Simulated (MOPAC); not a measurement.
# AlBNH4F (SMILES [NH2][AlH][BH]F) at MNDOD

Aim: the adiabatic ionisation energy of AlBNH4F at MNDOD, from 2 runs. 

The results are computed with MOPAC 23.2.5.

10 further runs of the same task are left out: 10 set aside as unsound or not needed.

## (1) Starting point

AlBNH4F has 8 atoms, charge 0, and is taken as a singlet. SMILES: `[NH2][AlH][BH]F`. All atoms were displaced at random from a relaxed shape. The run starts from this shape.

Bond lengths: N1–Al2 1.756 Å, Al2–B3 2.174 Å, B3–F4 1.330 Å, N1–H5 1.033 Å, N1–H6 1.005 Å, Al2–H7 1.584 Å, B3–H8 1.225 Å. Angles: N1–Al2–B3 116.6°, Al2–B3–F4 119.4°, N1–Al2–H7 117.1°, B3–Al2–H7 126.3°, Al2–N1–H5 125.9°, Al2–N1–H6 124.7°, Al2–B3–H8 127.6°, F4–B3–H8 113.0°, H5–N1–H6 109.4°.

## (2) A geometry optimisation at MNDOD

Contents of albfh4n.mop:

```
precise bonds gnorm=0.02 cycles=300 disp mndod aux(precision=9) threads=1
AlBFH4N

N -1.034158 1 1.227450 1 0.173953 1
Al 0.356539 1 0.255735 1 0.627923 1
B 0.817884 1 -1.438584 1 -0.653123 1
F 0.023980 1 -1.713261 1 -1.684488 1
H -1.375490 1 2.065986 1 0.671121 1
H -1.609043 1 1.061498 1 -0.633092 1
H 1.139676 1 0.682477 1 1.936841 1
H 1.760328 1 -2.214912 1 -0.554868 1
```

The run is started by

```bash
mopac albfh4n.mop
```

albfh4n.out:

```text
MOPAC v23.2.5
MNDOD CALCULATION RESULTS
[...]
 *  GNORM      - EXIT WHEN GRADIENT NORM DROPS BELOW 0.020
[...]
           Empirical Formula: H4 N Al B F  =     8 atoms
      MOLECULAR POINT GROUP   :   Cs
[...]
 CYCLE:     1 TIME:   0.000 TIME LEFT:  2.00D  GRAD.:    93.190 HEAT: -83.75146
[...]
 CYCLE:    81 TIME:   0.000 TIME LEFT:  2.00D  GRAD.:     0.005 HEAT: -93.43910
[...]
     SCF FIELD WAS ACHIEVED
[...]
                              SUM =        -93.43910 KCAL/MOL = FINAL HEAT OF FORMATION
          TOTAL ENERGY            =       -864.79038 EV
          ELECTRONIC ENERGY       =      -1910.05920 EV
          CORE-CORE REPULSION     =       1045.26882 EV
          COSMO AREA              =        115.29 SQUARE ANGSTROMS
          COSMO VOLUME            =        101.10 CUBIC ANGSTROMS
          GRADIENT NORM           =          0.00518          =       0.00183 PER ATOM
          IONIZATION POTENTIAL    =         10.542170 EV
          HOMO LUMO ENERGIES (EV) =        -10.542  0.552
          NO. OF FILLED LEVELS    =         11
          MOLECULAR WEIGHT        =         74.8282         POINT GROUP:  C1
[...]
                             CARTESIAN COORDINATES
   1    N       -0.908518216     1.474533630     0.186323264
   2   Al        0.160454753     0.083059145     0.584112383
   3    B        0.809101557    -1.158526702    -0.858181534
   4    F        0.143149107    -2.188139207    -1.318273888
   5    H       -1.234245400     2.156683912     0.846854925
   6    H       -1.262214457     1.700716175    -0.724530505
   7    H        0.599971291    -0.121211418     1.947780642
   8    H        1.869505662    -1.024252127    -1.387941958
           Empirical Formula: H4 N Al B F  =     8 atoms
      MOLECULAR POINT GROUP   :   C1
[...]
              NET ATOMIC CHARGES AND DIPOLE CONTRIBUTIONS
  ATOM NO.   TYPE          CHARGE      No. of ELECS.   s-Pop       p-Pop       d-Pop
    1          N          -0.481515        5.4815     1.49831     3.98321
    2         Al           0.724911        2.2751     0.77868     1.27299     0.22341
    3          B          -0.038272        3.0383     1.30091     1.73736
    4          F          -0.132268        7.1323     1.80834     5.32393
    5          H           0.154635        0.8454     0.84536
    6          H           0.151502        0.8485     0.84850
    7          H          -0.276811        1.2768     1.27681
    8          H          -0.102183        1.1022     1.10218
 DIPOLE           X         Y         Z       TOTAL
 POINT-CHG.    -1.130     1.985     0.791     2.418
 HYBRID         0.087    -0.258    -0.932     0.971
 SUM           -1.043     1.727    -0.140     2.022
[...]
 * JOB ENDED NORMALLY *
[...]
```

Wall time 0.18 s (1 thread of Intel Xeon 6975P-C (Granite Rapids), shared host).

The path in brief:

| step | energy from the first frame kept (eV) | largest force (eV/Å) |
| --- | --- | --- |
| 0 | 0.0000 | 2.1968 |
| 4 | -0.2731 | 2.2311 |
| 8 | -0.3459 | 0.1691 |
| 12 | -0.3571 | 0.1085 |
| 16 | -0.3614 | 0.0465 |
| 20 | -0.3634 | 0.0298 |
| 24 | -0.3638 | 0.0175 |
| 28 | -0.3639 | 0.0163 |
| 32 | -0.3639 | 0.0094 |
| 36 | -0.3640 | 0.0067 |
| 40 | -0.3644 | 0.0919 |
| 44 | -0.3747 | 0.4429 |
| 48 | -0.3841 | 0.1042 |
| 52 | -0.3983 | 0.2037 |
| 56 | -0.4073 | 0.1214 |
| 60 | -0.4178 | 0.1618 |
| 64 | -0.4194 | 0.0819 |
| 68 | -0.4201 | 0.0330 |
| 72 | -0.4201 | 0.0053 |
| 76 | -0.4201 | 0.0006 |
| 80 | -0.4201 | 0.0001 |

After the run. Bond lengths: N1–Al2 1.799 Å, Al2–B3 2.011 Å, B3–F4 1.310 Å, N1–H5 1.004 Å, N1–H6 1.003 Å, Al2–H7 1.447 Å, B3–H8 1.193 Å. Angles: N1–Al2–B3 120.7°, Al2–B3–F4 125.0°, N1–Al2–H7 119.9°, B3–Al2–H7 119.4°, Al2–N1–H5 124.9°, Al2–N1–H6 125.8°, Al2–B3–H8 122.4°, F4–B3–H8 112.6°, H5–N1–H6 109.3°.

## (3) The doublet cation: a geometry optimisation at MNDOD

Contents of albfh4n.mop:

```
MNDOD GNORM=0.05 CYCLES=300 CHARGE=1 DISP UHF AUX(PRECISION=9) THREADS=1
job AlBFH4N

N -0.908518 1 1.474534 1 0.186323 1
Al 0.160455 1 0.083059 1 0.584112 1
B 0.809102 1 -1.158527 1 -0.858182 1
F 0.143149 1 -2.188139 1 -1.318274 1
H -1.234245 1 2.156684 1 0.846855 1
H -1.262214 1 1.700716 1 -0.724531 1
H 0.599971 1 -0.121211 1 1.947781 1
H 1.869506 1 -1.024252 1 -1.387942 1
```

The run is started by

```bash
mopac albfh4n.mop
```

albfh4n.out (excerpt; [...] marks lines left out):

```text
MOPAC v23.2.5
MNDOD CALCULATION RESULTS
[...]
 *  GNORM      - EXIT WHEN GRADIENT NORM DROPS BELOW 0.050
[...]
           Empirical Formula: H4 N Al B F  =     8 atoms
      MOLECULAR POINT GROUP   :   C1
[...]
 CYCLE:     1 TIME:   0.008 TIME LEFT:  2.00D  GRAD.:   173.054 HEAT:  143.4271
[...]
 CYCLE:    66 TIME:   0.000 TIME LEFT:  2.00D  GRAD.:     0.047 HEAT:  123.3349
[...]
     SCF FIELD WAS ACHIEVED
[...]
                              SUM =        123.33491 KCAL/MOL = FINAL HEAT OF FORMATION
          TOTAL ENERGY            =       -855.39035 EV
          ELECTRONIC ENERGY       =      -1877.03441 EV
          CORE-CORE REPULSION     =       1021.64405 EV
          COSMO AREA              =        118.45 SQUARE ANGSTROMS
          COSMO VOLUME            =        104.50 CUBIC ANGSTROMS
          GRADIENT NORM           =          0.04661          =       0.01648 PER ATOM
          IONIZATION POTENTIAL    =         15.635074 EV
          ALPHA SOMO LUMO (EV)    =        -15.635 -5.282
          BETA  SOMO LUMO (EV)    =        -16.264 -7.712
          NO. OF ALPHA ELECTRONS  =         11
          NO. OF BETA  ELECTRONS  =         10
          MOLECULAR WEIGHT        =         74.8282         POINT GROUP:  C1
[...]
                             CARTESIAN COORDINATES
[...]
              NET ATOMIC CHARGES AND DIPOLE CONTRIBUTIONS
  ATOM NO.   TYPE          CHARGE      No. of ELECS.   s-Pop       p-Pop       d-Pop
    1          N          -0.453778        5.4538     1.48627     3.96751
    2         Al           0.959310        2.0407     0.75753     1.07839     0.20477
    3          B           0.173050        2.8270     1.34516     1.48179
    4          F          -0.004581        7.0046     1.79979     5.20479
    5          H           0.213880        0.7861     0.78612
    6          H           0.207508        0.7925     0.79249
    7          H          -0.179090        1.1791     1.17909
    8          H           0.083703        0.9163     0.91630
 DIPOLE           X         Y         Z       TOTAL
 POINT-CHG.     0.252     2.797     0.871     2.940
 HYBRID         0.033    -0.332    -0.725     0.799
 SUM            0.285     2.465     0.145     2.485
[...]
                    (S**2)  =    0.756331
[...]
 * JOB ENDED NORMALLY *
[...]
```

It took 0.16 s on 1 thread of Intel Xeon 6975P-C (Granite Rapids), shared host.

Steps, from the record of the run:

| step | energy from the first frame kept (eV) | largest force (eV/Å) |
| --- | --- | --- |
| 0 | 0.0000 | 5.5137 |
| 3 | -0.5689 | 3.9828 |
| 6 | -0.7533 | 0.6882 |
| 9 | -0.8114 | 0.5858 |
| 12 | -0.8498 | 0.1960 |
| 15 | -0.8575 | 0.1235 |
| 18 | -0.8597 | 0.0435 |
| 21 | -0.8607 | 0.0534 |
| 24 | -0.8625 | 0.0639 |
| 27 | -0.8640 | 0.0772 |
| 30 | -0.8667 | 0.0428 |
| 33 | -0.8679 | 0.0524 |
| 36 | -0.8700 | 0.0556 |
| 39 | -0.8705 | 0.0610 |
| 42 | -0.8707 | 0.0133 |
| 45 | -0.8709 | 0.0236 |
| 48 | -0.8710 | 0.0710 |
| 51 | -0.8713 | 0.0199 |
| 54 | -0.8713 | 0.0043 |
| 57 | -0.8711 | 0.0301 |
| 60 | -0.8713 | 0.0070 |
| 63 | -0.8713 | 0.0024 |
| 65 | -0.8713 | 0.0011 |

After the run. Bond lengths: N1–Al2 1.742 Å, Al2–B3 2.361 Å, B3–F4 1.262 Å, N1–H5 1.012 Å, N1–H6 1.010 Å, Al2–H7 1.407 Å, B3–H8 1.205 Å. Angles: N1–Al2–B3 119.1°, Al2–B3–F4 127.5°, N1–Al2–H7 153.3°, B3–Al2–H7 87.6°, Al2–N1–H5 124.8°, Al2–N1–H6 126.1°, Al2–B3–H8 102.6°, F4–B3–H8 129.5°, H5–N1–H6 109.1°.

## (4) Summary of results

At MNDOD:

```
                                                               quantity           value
                                  run 1, MNDOD: total energy at the end    -31.78046 Eh
                                            run 1, MNDOD: dipole moment          2.02 D
                                              run 1, MNDOD: HOMO energy       -10.54 eV
                                              run 1, MNDOD: LUMO energy         0.55 eV
                                            run 1, MNDOD: HOMO–LUMO gap        11.09 eV
                                        run 1, MNDOD: heat of formation  -93.4 kcal/mol
                                doublet cation: total energy at the end    -31.43502 Eh
                             doublet cation: HOMO energy (over α and β)       -15.63 eV
                             doublet cation: LUMO energy (over α and β)        -7.71 eV
                                      doublet cation: heat of formation  123.3 kcal/mol
                                                   doublet cation: ⟨S²⟩           0.756
adiabatic ionisation energy (to the doublet cation, no zero-point term)        9.400 eV
```

What this shows: The adiabatic ionisation energy (to the doublet cation, no zero-point term) is 9.40 eV (907 kJ/mol). The optimisation (run 1, MNDOD) took 80 steps and changed the energy by -0.420 eV. The optimisation (doublet cation) took 65 steps and changed the energy by -0.871 eV.
